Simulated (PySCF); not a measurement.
# C7H7N: runs on many settings

Which settings matter for C7H7N (`N#C[C@@]12C=CC[C@@H]1C2`), and how do bad ones show?

The runs use PySCF 2.14.0, with density-fitted response routines of our own; the level of theory stands in each step. All values are computed, except where a source is named. Atoms count from 0, in the outputs and in this text.

## Step 1: Starting geometry

15 atoms, charge 0, multiplicity 1; geometry from: GFN2-xTB.

Bonds of the start (Å): N0–C1 1.15, C1–C2 1.41, C2–C3 1.49, C3–C4 1.33, C4–C5 1.50, C5–C6 1.52, C6–C7 1.49, C6–C2 1.53, C7–C2 1.52, C3–H8 1.08, C4–H9 1.08, C5–H10 1.09, C5–H11 1.09, C6–H12 1.08, C7–H13 1.08, C7–H14 1.08.

## Step 2: NMR shieldings: BHandHLYP/pcSseg-1

Job settings and geometry (Å):

```
{"job": {"kind": "nmr", "xc": "BHandHLYP", "basis": "pcSseg-1", "pop": true}, "charge": 0, "multiplicity": 1}
N     -2.403271     1.460408     1.916413
C     -1.644622     1.028280     1.174421
C     -0.706511     0.496198     0.258811
C      0.460882     1.310600    -0.175198
C      1.529204     0.547802    -0.360289
C      1.282108    -0.895707    -0.022054
C     -0.193421    -0.939432     0.323841
C     -1.151852    -0.549816    -0.748786
H      0.389855     2.374947    -0.312072
H      2.490359     0.884106    -0.708041
H      1.900738    -1.203835     0.824857
H      1.523044    -1.551082    -0.862223
H     -0.523283    -1.610709     1.102487
H     -0.788383    -0.438685    -1.759919
H     -2.169262    -0.905085    -0.674161
```

Method: GIAO BHandHLYP/pcSseg-1 NMR shielding, non-relativistic, gas phase.

Started as:

```sh
$ OMP_NUM_THREADS=1 python probes_run.py task.json out
```

The driver reads the jobs from task.json and runs them one after another.

The log of the run:

```text
coarse grid: 13008 points
cycle   1  E = -325.2871491207  dE =  1.814e+00  |g| = 4.856e-01  |ddm| = 3.675e+00
cycle   2  E = -325.2347448213  dE =  5.240e-02  |g| = 7.486e-01  |ddm| = 1.086e+00
cycle   3  E = -325.3532571243  dE = -1.185e-01  |g| = 6.627e-02  |ddm| = 7.127e-01
cycle   4  E = -325.3541697439  dE = -9.126e-04  |g| = 3.792e-02  |ddm| = 1.031e-01
cycle   5  E = -325.3545220345  dE = -3.523e-04  |g| = 6.421e-03  |ddm| = 4.736e-02
cycle   6  E = -325.3545310608  dE = -9.026e-06  |g| = 2.549e-03  |ddm| = 8.138e-03
final grid: 127056 points
cycle   7  E = -325.3985405366  dE = -1.967e-05  |g| = 3.951e-03  |ddm| = 2.045e-02
cycle   8  E = -325.3985392893  dE =  1.247e-06  |g| = 4.663e-03  |ddm| = 8.449e-03
cycle   9  E = -325.3985444969  dE = -5.208e-06  |g| = 6.504e-04  |ddm| = 4.633e-03
cycle  10  E = -325.3985445700  dE = -7.308e-08  |g| = 3.456e-04  |ddm| = 6.987e-04
cycle  11  E = -325.3985445927  dE = -2.269e-08  |g| = 8.481e-05  |ddm| = 3.489e-04
cycle  12  E = -325.3985445945  dE = -1.793e-09  |g| = 2.242e-05  |ddm| = 9.075e-05
cycle  13  E = -325.3985445946  dE = -1.214e-10  |g| = 5.575e-06  |ddm| = 3.199e-05
converged SCF energy = -325.3985445946

GIAO shielding tensors (ppm)
atom      isotropic    diamagn.    paramagn.     s11        s22        s33       span
  0 N      -30.700     341.131    -371.832   -213.368   -182.220    303.487    516.856
  1 C       58.988     258.006    -199.018    -62.126    -57.593    296.682    358.809
  2 C      167.252     254.559     -87.307    123.947    154.024    223.785     99.838
  3 C       43.968     248.163    -204.195    -67.740     61.995    137.649    205.388
  4 C       46.158     254.218    -208.060    -71.075     60.147    149.403    220.478
  5 C      147.882     245.132     -97.250    131.256    150.286    162.104     30.848
  6 C      158.539     249.182     -90.643    113.606    162.324    199.688     86.081
  7 C      157.766     249.424     -91.657    120.074    157.075    196.151     76.076
  8 H       25.768      30.216      -4.448     23.986     26.441     26.877      2.891
  9 H       26.269      30.124      -3.855     23.863     25.647     29.297      5.434
 10 H       29.057      28.972       0.084     24.508     26.424     36.237     11.730
 11 H       29.570      28.789       0.781     24.914     27.418     36.378     11.464
 12 H       29.761      31.242      -1.481     23.730     27.369     38.183     14.453
 13 H       31.566      30.424       1.142     25.942     29.224     39.532     13.590
 14 H       30.489      30.604      -0.116     25.506     27.134     38.825     13.319
```

Wall time 22 s (1 thread of Arm Neoverse V1, shared host); peak memory 0.81 GiB.

The references, computed at this level on geometries of the same kind, shield at (ppm): 1H TMS 31.90, 13C TMS 186.6, 15N NH3 267.1. Their shielding less the atom's gives the shift. The references are single molecules in the gas phase, so shifts against H2O, NH3, PH3, H3PO4 or CFCl3 are not on the usual liquid scales and can be off by tens of ppm.

| atoms | environment | σ (ppm) | δ (ppm) |
| --- | --- | --- | --- |
| C3 | alkene CH | 44.0 | 142.6 |
| C4 | alkene CH | 46.2 | 140.4 |
| C1 | nitrile carbon | 59.0 | 127.6 |
| C5 | allylic sp3 CH2 | 147.9 | 38.7 |
| C7 | three-membered-ring carbon | 157.8 | 28.8 |
| C6 | three-membered-ring carbon | 158.5 | 28.0 |
| C2 | three-membered-ring carbon | 167.3 | 19.3 |
| H8 | hydrogen on an alkene CH | 25.77 | 6.13 |
| H9 | hydrogen on an alkene CH | 26.27 | 5.63 |
| H10 | hydrogen on an allylic sp3 CH2 | 29.06 | 2.84 |
| H11 | hydrogen on an allylic sp3 CH2 | 29.57 | 2.33 |
| H12 | hydrogen on a three-membered-ring carbon | 29.76 | 2.14 |
| H14 | hydrogen on a three-membered-ring carbon | 30.49 | 1.41 |
| H13 | hydrogen on a three-membered-ring carbon | 31.57 | 0.33 |
| N0 | nitrile nitrogen | -30.7 | 297.8 |

The run also stored atomic charges by several schemes (e):

| atoms | Mulliken | IAO | Hirshfeld | ESP fit |
| --- | --- | --- | --- | --- |
| N0 | -0.25 | -0.27 | -0.25 | -0.49 |
| C1 | 0.18 | 0.15 | 0.09 | 0.34 |
| C2 | -0.40 | -0.04 | 0.01 | 0.24 |
| C3 | 0.05 | -0.15 | -0.04 | -0.45 |
| C4 | -0.16 | -0.15 | -0.04 | -0.04 |
| C5 | -0.04 | -0.25 | -0.06 | -0.20 |
| C6 | -0.18 | -0.10 | -0.02 | 0.03 |
| C7 | 0.00 | -0.25 | -0.07 | -0.47 |

Mayer bond orders: N0–C1 3.10, C1–C2 0.98, C2–C3 1.00, C3–C4 1.87, C4–C5 1.03, C5–C6 1.01, C6–C7 0.94, C6–C2 0.90, C7–C2 0.90.

Ring of atoms C2, C3, C4, C5, C6: NICS(0) -6.5, NICS(1) -4.5, NICS(1)zz -3.2 ppm (means of both faces; NICS(1) differs between them: -6.4 and -2.6).

Ring of atoms C2, C6, C7: NICS(0) -43.2, NICS(1) -8.6, NICS(1)zz -21.9 ppm (means of both faces).

In rings of three or four atoms NICS is ruled by the nearby σ bonds, so it says little on aromaticity.

## Step 3: J couplings: BHandHLYP/def2-SVP

Settings changed since step 2:

```diff
@@ -1,2 +1,2 @@
-{"job": {"kind": "nmr", "xc": "BHandHLYP", "basis": "pcSseg-1", "pop": true}, "charge": 0, "multiplicity": 1}
+{"job": {"kind": "j", "xc": "BHandHLYP", "basis": "def2-SVP"}, "charge": 0, "multiplicity": 1}
 N     -2.403271     1.460408     1.916413
```

Level: BHandHLYP/def2-SVP indirect spin-spin coupling, non-relativistic, gas phase.

The log of the run:

```text
coarse grid: 13008 points
cycle   1  E = -325.0890136847  dE =  1.753e+00  |g| = 4.875e-01  |ddm| = 4.434e+00
cycle   2  E = -325.0340108926  dE =  5.500e-02  |g| = 7.510e-01  |ddm| = 1.141e+00
cycle   3  E = -325.1569698033  dE = -1.230e-01  |g| = 6.202e-02  |ddm| = 7.117e-01
cycle   4  E = -325.1578168367  dE = -8.470e-04  |g| = 3.540e-02  |ddm| = 1.637e-01
cycle   5  E = -325.1581363528  dE = -3.195e-04  |g| = 6.337e-03  |ddm| = 6.090e-02
cycle   6  E = -325.1581454685  dE = -9.116e-06  |g| = 2.323e-03  |ddm| = 1.048e-02
final grid: 127056 points
cycle   7  E = -325.2009353055  dE = -2.041e-05  |g| = 3.443e-03  |ddm| = 3.287e-02
cycle   8  E = -325.2009340517  dE =  1.254e-06  |g| = 4.227e-03  |ddm| = 1.160e-02
cycle   9  E = -325.2009384388  dE = -4.387e-06  |g| = 6.171e-04  |ddm| = 5.931e-03
cycle  10  E = -325.2009385087  dE = -6.988e-08  |g| = 3.042e-04  |ddm| = 7.464e-04
cycle  11  E = -325.2009385270  dE = -1.825e-08  |g| = 7.378e-05  |ddm| = 3.283e-04
cycle  12  E = -325.2009385284  dE = -1.430e-09  |g| = 1.695e-05  |ddm| = 1.216e-04
cycle  13  E = -325.2009385285  dE = -8.163e-11  |g| = 4.854e-06  |ddm| = 3.382e-05
converged SCF energy = -325.2009385285

Indirect spin-spin couplings (Hz)
  i      j    bonds     total        FC       PSO       DSO        SD
  0 N    1 C    1    -74.710   -67.562    -0.422    -0.009    -6.717
  0 N    2 C    2      3.428     2.905     0.420     0.054     0.048
  0 N    3 C    3     -3.365    -3.385    -0.009     0.026     0.003
  0 N    6 C    3     -3.092    -3.189    -0.121     0.029     0.189
  0 N    7 C    3     -3.356    -3.434    -0.124     0.031     0.172
  0 N    8 H    4      0.249     0.218     0.011     0.069    -0.048
  0 N    9 H    5     -0.189    -0.227    -0.098     0.121     0.015
  0 N   11 H    5     -0.206    -0.225    -0.127     0.132     0.015
  0 N   12 H    4      0.219     0.235    -0.001     0.060    -0.075
  0 N   13 H    4     -0.245    -0.266    -0.217     0.159     0.079
  0 N   14 H    4      0.221     0.200     0.019     0.053    -0.052
  1 C    2 C    1    226.568   228.217    -1.999     0.350         -
  1 C    3 C    2     -5.793    -5.780    -0.063     0.051         -
  1 C    4 C    3      8.539     8.490     0.098    -0.050         -
  1 C    5 C    3      0.716     0.722     0.035    -0.042         -
  1 C    6 C    2     -8.252    -8.128    -0.158     0.033         -
  1 C    7 C    2     -8.447    -8.336    -0.142     0.031         -
  1 C    8 H    3      2.472     2.385    -0.031     0.118         -
  1 C    9 H    4     -0.594    -0.509     0.207    -0.291         -
  1 C   10 H    4      1.456     1.490     0.108    -0.141         -
  1 C   11 H    4      2.870     2.950     0.231    -0.311         -
  1 C   12 H    3      5.489     5.415    -0.070     0.144         -
  1 C   13 H    3      1.457     1.571     0.189    -0.303         -
  1 C   14 H    3      6.034     5.940    -0.111     0.205         -
  2 C    3 C    1    136.773   137.689    -1.233     0.317         -
  2 C    4 C    2     -1.354    -1.218    -0.174     0.038         -
  2 C    5 C    2      6.190     6.314    -0.170     0.046         -
  2 C    6 C    1     44.363    44.731    -0.670     0.303         -
  2 C    7 C    1     52.993    53.288    -0.573     0.278         -
  2 C    8 H    2      5.308     5.421    -0.006    -0.107         -
  2 C    9 H    3     14.817    14.966     0.298    -0.447         -
  2 C   10 H    3     -3.919    -3.851     0.152    -0.220         -
  2 C   11 H    3      3.221     3.339     0.195    -0.313         -
  2 C   12 H    2     -4.704    -4.721     0.149    -0.132         -
  2 C   13 H    2     -5.152    -5.266     0.191    -0.077         -
  2 C   14 H    2     -5.174    -5.263     0.193    -0.104         -
  3 C    4 C    1    211.337   220.375    -9.254     0.216         -
  3 C    5 C    2     -3.005    -2.765    -0.242     0.001         -
  3 C    6 C    2      2.619     2.705    -0.120     0.034         -
  3 C    7 C    2    -11.346   -11.193    -0.168     0.015         -
  3 C    8 H    1    255.577   254.957    -0.330     0.950         -
  3 C    9 H    2     -5.227    -3.537    -1.212    -0.479         -
  3 C   10 H    3     15.190    15.457     0.073    -0.340         -
  3 C   11 H    3     13.614    13.889     0.118    -0.393         -
  3 C   12 H    3      1.468     1.700     0.210    -0.442         -
  3 C   13 H    3      4.682     4.595    -0.084     0.171         -
  3 C   14 H    3      1.869     2.034     0.255    -0.421         -
  4 C    5 C    1    107.717   108.597    -1.119     0.239         -
  4 C    6 C    2     -2.003    -1.796    -0.248     0.042         -
  4 C    7 C    3     10.701    10.694     0.018    -0.011         -
  4 C    8 H    2     -5.772    -4.105    -1.166    -0.502         -
  4 C    9 H    1    248.151   247.552    -0.282     0.881         -
  4 C   10 H    2    -18.959   -18.890     0.010    -0.080         -
  4 C   11 H    2    -15.438   -15.438     0.086    -0.086         -
  4 C   12 H    3      6.236     6.455     0.213    -0.432         -
  4 C   13 H    4     -0.869    -0.932    -0.085     0.148         -
  4 C   14 H    4      0.358     0.530     0.263    -0.435         -
  5 C    6 C    1    108.250   108.497    -0.513     0.266         -
  5 C    7 C    2     -5.138    -5.038    -0.103     0.003         -
  5 C    8 H    3     12.422    12.612     0.323    -0.513         -
  5 C    9 H    2      4.302     4.482     0.096    -0.276         -
  5 C   10 H    1    181.664   180.143     0.612     0.910         -
  5 C   11 H    1    180.213   178.685     0.603     0.925         -
  5 C   12 H    2     -0.434    -0.376     0.127    -0.185         -
  5 C   13 H    3      5.363     5.309    -0.051     0.105         -
  5 C   14 H    3      4.006     4.146     0.283    -0.423         -
  6 C    7 C    1     59.046    60.262    -1.458     0.243         -
  6 C    8 H    3      5.053     5.199     0.339    -0.485         -
  6 C    9 H    3      7.546     7.691     0.312    -0.456         -
  6 C   10 H    2     -8.316    -8.312     0.018    -0.021         -
  6 C   11 H    2     -7.326    -7.366     0.070    -0.030         -
  6 C   12 H    1    247.701   246.501     0.085     1.115         -
  6 C   13 H    2     -5.878    -5.795     0.124    -0.208         -
  6 C   14 H    2     -4.515    -4.435     0.126    -0.205         -
  7 C    8 H    3      1.852     1.949     0.213    -0.310         -
  7 C    9 H    4     -4.054    -3.957     0.260    -0.357         -
  7 C   10 H    3      8.379     8.547     0.293    -0.461         -
  7 C   11 H    3      5.992     5.983    -0.009     0.019         -
  7 C   12 H    2     -4.458    -4.309     0.112    -0.261         -
  7 C   13 H    1    228.297   227.155     0.185     0.958         -
  7 C   14 H    1    222.427   221.238     0.283     0.906         -
  8 H    9 H    3      5.972     6.520     0.426    -0.974         -
  8 H   10 H    4     -4.561    -3.931     1.166    -1.796         -
  8 H   11 H    4     -4.306    -3.656     1.238    -1.888         -
  8 H   12 H    4     -0.324     0.325     1.375    -2.025         -
  8 H   13 H    4     -0.312    -0.098     0.450    -0.664         -
  8 H   14 H    4     -0.321     0.142     1.081    -1.545         -
  9 H   10 H    3      3.803     4.059     0.633    -0.888         -
  9 H   11 H    3      3.524     3.679     0.557    -0.712         -
  9 H   13 H    5      0.312     0.540     0.423    -0.651         -
  9 H   14 H    5     -0.385     0.167     1.176    -1.727         -
 10 H   11 H    2    -19.398   -19.022     1.752    -2.128         -
 10 H   12 H    3      6.316     6.235     0.008     0.073         -
 10 H   13 H    4     -1.314    -0.800     1.189    -1.703         -
 10 H   14 H    4     -1.095    -0.576     1.232    -1.750         -
 11 H   12 H    3      0.668     1.148     0.980    -1.460         -
 11 H   13 H    4     -0.389    -0.733    -0.687     1.032         -
 11 H   14 H    4     -1.061    -0.678     0.818    -1.200         -
 12 H   13 H    3      2.699     3.531     1.771    -2.602         -
 12 H   14 H    3      7.044     7.031     0.184    -0.171         -
 13 H   14 H    2     -8.354    -7.685     2.059    -2.728         -
```

It took 30 s on 1 thread of Arm Neoverse V1, shared host; peak memory 0.87 GiB.

This basis has no tight s functions, so the Fermi-contact terms are rough.

Couplings of 1 Hz or more, nine at most for each number of bonds (isotopes 13C, 1H, 15N):

| pair | bonds | J (Hz) | Fermi contact (Hz) | dihedral (°) |
| --- | --- | --- | --- | --- |
| C3–H8 | 1 | 255.6 | 255.0 | – |
| C4–H9 | 1 | 248.2 | 247.6 | – |
| C6–H12 | 1 | 247.7 | 246.5 | – |
| C7–H13 | 1 | 228.3 | 227.2 | – |
| C1–C2 | 1 | 226.6 | 228.2 | – |
| C7–H14 | 1 | 222.4 | 221.2 | – |
| C3–C4 | 1 | 211.3 | 220.4 | – |
| C5–H10 | 1 | 181.7 | 180.1 | – |
| C5–H11 | 1 | 180.2 | 178.7 | – |
| H10–H11 | 2 | -19.4 | -19.0 | – |
| C4–H10 | 2 | -19.0 | -18.9 | – |
| C4–H11 | 2 | -15.4 | -15.4 | – |
| C3–C7 | 2 | -11.3 | -11.2 | – |
| C1–C7 | 2 | -8.4 | -8.3 | – |
| H13–H14 | 2 | -8.4 | -7.7 | – |
| C6–H10 | 2 | -8.3 | -8.3 | – |
| C1–C6 | 2 | -8.3 | -8.1 | – |
| C6–H11 | 2 | -7.3 | -7.4 | – |
| C3–H10 | 3 | 15.2 | 15.5 | -116 |
| C2–H9 | 3 | 14.8 | 15.0 | 178 |
| C3–H11 | 3 | 13.6 | 13.9 | 125 |
| C5–H8 | 3 | 12.4 | 12.6 | 178 |
| C4–C7 | 3 | 10.7 | 10.7 | – |
| C1–C4 | 3 | 8.5 | 8.5 | 145 |
| C7–H10 | 3 | 8.4 | 8.5 | -180 |
| C6–H9 | 3 | 7.5 | 7.7 | -176 |
| H12–H14 | 3 | 7.0 | 7.0 | 4 |
| H8–H10 | 4 | -4.6 | -3.9 | – |
| H8–H11 | 4 | -4.3 | -3.7 | – |
| C7–H9 | 4 | -4.1 | -4.0 | – |
| C1–H11 | 4 | 2.9 | 3.0 | – |
| C1–H10 | 4 | 1.5 | 1.5 | – |
| H10–H13 | 4 | -1.3 | -0.8 | – |
| H10–H14 | 4 | -1.1 | -0.6 | – |
| H11–H14 | 4 | -1.1 | -0.7 | – |

The spin-dipole term was solved for some atoms only; pairs without it lack that part.

Quadrupole couplings from the field gradients of the same density:

| atom | isotope | eQq/h (MHz) | η |
| --- | --- | --- | --- |
| N0 | 14N | -4.206 | 0.22 |

Joined with the shifts from before (BHandHLYP/pcSseg-1, unscaled), the couplings predict the line list below for 500 MHz.

1H NMR δ 6.13 (dt, J = 6.0, 4.4 Hz, 1H), 5.63 (dt, J = 6.0, 3.7 Hz, 1H), 2.84 (m, 1H), 2.33 (m, 1H), 2.14 (ddd, J = 7.0, 6.3, 2.7 Hz, 1H), 1.41 (ddt, J = 8.4, 7.0, 1.1 Hz, 1H), 0.33 (ddd, J = 8.4, 2.7, 1.3 Hz, 1H).

## Step 4: Shielding tensors: wB97X-D/cc-pCVDZ

Settings changed since step 3:

```diff
@@ -1,2 +1,2 @@
-{"job": {"kind": "j", "xc": "BHandHLYP", "basis": "def2-SVP"}, "charge": 0, "multiplicity": 1}
+{"job": {"kind": "nmr", "xc": "wB97X-D", "basis": "cc-pCVDZ", "pop": true, "gauge": [10, 10, 10], "scf": {"max_cycle": 51}}, "charge": 0, "multiplicity": 1}
 N     -2.403271     1.460408     1.916413
```

Method: wB97X-D/cc-pCVDZ.

The log of the run:

```text
KeyError: 'Element h (Z=1) not found in basis cc-pCVDZ version 0'
```

It took 0.02 s on 1 thread of Arm Neoverse V1, shared host.

**What went wrong.** The basis cc-pCVDZ has no functions for an element of the molecule, so the input was refused before any integral. Cure: choose a basis that covers all elements.

(Part 1 of 2 ends here.)
